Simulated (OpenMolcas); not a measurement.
**A workflow on O**

Wanted: a series of 9 runs (ROHF/def2-TZVP, CASSCF(6,4)/def2-TZVP, CASPT2(6,4)/def2-TZVP, CASPT2[IPEA 0](6,4)/def2-TZVP, SC-NEVPT2(6,4)/def2-TZVP, PC-NEVPT2(6,4)/def2-TZVP, MC-PDFT[tPBE](6,4)/def2-TZVP, MC-PDFT[ftPBE](6,4)/def2-TZVP, and more) of O. 

The calculation is run with OpenMolcas 26.06.

70 further runs of the same task are left out: 70 set aside as unsound or not needed.

## (1) The energy at ROHF/def2-TZVP (run 1)

Input file step1.inp:

```
>>> EXPORT MOLCAS_PRINT=2

&GATEWAY
 BasLib=$CurrDir
 Coord
 1
 angstrom
 O        0.000000       0.000000       0.000000
 Basis=def2-TZVP
 Group=NoSym

&SEWARD

&SCF
 UHF
 Spin=3
 PrOrbitals=1 2

&RASSCF
 FileOrb=$Project.UnaOrb
 Spin=3
 Nactel=2 0 0
 Inactive=3
 Ras2=2
 OutOrbitals=Canonical
 OrbListing=Few
```

The basis set def2-TZVP is read from a file made from the Basis Set Exchange's data (not shown).

On the command line:

```bash
export MOLCAS_MEM=1860
pymolcas step1.inp > step1.log
```

Output:

```text
--- Start Module: gateway ---
[...]
--- Stop Module: gateway /rc=_RC_ALL_IS_WELL_ ---
[...]
      Basis functions           31
[...]
--- Start Module: scf ---
[...]
       Convergence after  21 Iterations
[...]
::    Total SCF energy                                -74.8156250913
[...]
      Total spin, S                                     1.0027398021
[...]
--- Stop Module: scf /rc=_RC_ALL_IS_WELL_ ---
--- Start Module: rasscf ---
[...]
      Number of active orbitals                  2
[...]
      Spin quantum number                      1.0
[...]
      Active orbitals                            2
[...]
      Number of CSFs                             1
[...]
      Number of root(s) required                 1
[...]
      Convergence after  7 iterations
[...]
      printout of CI-coefficients larger than  0.05 for root  1
      energy=     -74.809365
      conf/sym  11     Coeff  Weight
             1  uu   1.00000 1.00000
      Natural orbitals and occupation numbers for root  1
      sym 1:   1.000000   1.000000
      ************************************************************************************************************************
      *                                                    Final results                                                     *
[...]
::    RASSCF root number  1 Total energy:    -74.80936473
[...]
      Total electronic charge=    8.000000
      Total            charge=   -0.000000
[...]
      Dipole Moment (debye):
      Origin of the operator (angstrom)=    0.0000    0.0000    0.0000
                   X=  2.0921E-11               Y= -4.6173E-12               Z= -4.2002E-12           Total=  2.1832E-11
      Quadrupole Moment (debye*angstrom):
[...]
--- Stop Module: rasscf /rc=_RC_ALL_IS_WELL_ ---
[...]
```

Wall time 2.8 s (1 thread of Arm Neoverse V1, shared host); peak memory 0.37 GiB.

## (2) The O atom: a single-point energy at CASSCF(6,4)/def2-TZVP (run 2)

Input file step2.inp:

```
>>> EXPORT MOLCAS_PRINT=2

&GATEWAY
  BasLib
  $CurrDir
  Coord
  1
  angstrom
  O        0.000000       0.000000       0.000000
  Basis
  def2-TZVP
  Group
  NoSym

&SEWARD

&RASSCF
  FileOrb
  $CurrDir/step1.RasOrb
  Spin
  3
  Nactel
  6 0 0
  Inactive
  1
  Ras2
  4
  OrbListing
  Few
  OrbAppear
  Compact
```

The basis set def2-TZVP is read from a file made from the Basis Set Exchange's data (not shown).

Run the same way, it converges to -74.80936 Eh (log not shown).

## (3) The O atom: the energy at CASPT2(6,4)/def2-TZVP (run 3)

Input file step3.inp:

```
&GATEWAY
BasLib=$CurrDir
Coord
1
angstrom
O        0.000000       0.000000       0.000000
Basis=def2-TZVP
Group=NoSym
&SEWARD
&RASSCF
FileOrb=$CurrDir/step2.RasOrb
Spin=3
Nactel=6 0 0
Inactive=1
Ras2=4
OrbListing=Few
OrbAppear=Compact
&CASPT2
IPEA=0.25
Imaginary=0.1
Frozen=1
```

The basis set def2-TZVP is read from a file made from the Basis Set Exchange's data (not shown).

Run the same way, it converges to -74.96195 Eh (log not shown).

Runs 4 to 8 aren't shown in full; the table further down has their settings and results.

## (4) The O atom: the energy at MRCI(6,4)/def2-TZVP (run 9)

Input file step9.inp:

```
* O MRCI

&gateway
  baslib=$CurrDir
  coord
  1
  angstrom
  O        0.000000       0.000000       0.000000
  basis=def2-TZVP
  group=NoSym

&seward

&rasscf
  fileorb=$CurrDir/step2.RasOrb
  spin=3
  nactel=6 0 0
  inactive=1
  ras2=4
  orblisting=Few
  orbappear=Compact

&motra
  lumorb
  frozen=1

&guga
  electrons=6
  spin=3
  inactive=0
  active=4
  ciall=1

&mrci
  sdci
```

The basis set def2-TZVP is read from a file made from the Basis Set Exchange's data (not shown).

Run the same way, it converges to -74.97158 Eh (log not shown).

## (5) The series

```tsv
run	level	active rule	inactive	energy (Eh)	dipole moment (D) of the reference	wall time
1	ROHF/def2-TZVP	–	–	-74.809365	0.00	2.8 s
2	CASSCF(6,4)/def2-TZVP	full valence	1	-74.809365	0.00	1.9 s
3	CASPT2(6,4)/def2-TZVP	full valence	1	-74.961945	0.00	2 s
4	CASPT2[IPEA 0](6,4)/def2-TZVP	full valence	1	-74.967023	0.00	1.9 s
5	SC-NEVPT2(6,4)/def2-TZVP	full valence	1	-74.946656	0.00	1.9 s
6	PC-NEVPT2(6,4)/def2-TZVP	full valence	1	-74.946934	0.00	1.9 s
7	MC-PDFT[tPBE](6,4)/def2-TZVP	full valence	1	-74.994444	0.00	2.1 s
8	MC-PDFT[ftPBE](6,4)/def2-TZVP	full valence	1	-75.018546	0.00	2.1 s
9	MRCI(6,4)/def2-TZVP	full valence	1	-74.971581	0.00	2.2 s
```

## (6) Results

| quantity | value |
| --- | --- |
| O atom, run 9: total energy | -74.97158 Eh |
| O atom, run 9: dipole moment (CASSCF density) | 0.00 D |

Below the ROHF energy at the same shape and in the same basis (def2-TZVP): CASSCF(6,4) +0.0 mEh; CASPT2(6,4) -152.6 mEh; CASPT2[IPEA 0](6,4) -157.7 mEh; SC-NEVPT2(6,4) -137.3 mEh; PC-NEVPT2(6,4) -137.6 mEh; MRCI(6,4) -162.2 mEh. Active-space methods hold only the correlation inside their space unless a perturbation or CI step follows. All runs together took 19 s, the longest 2.8 s.
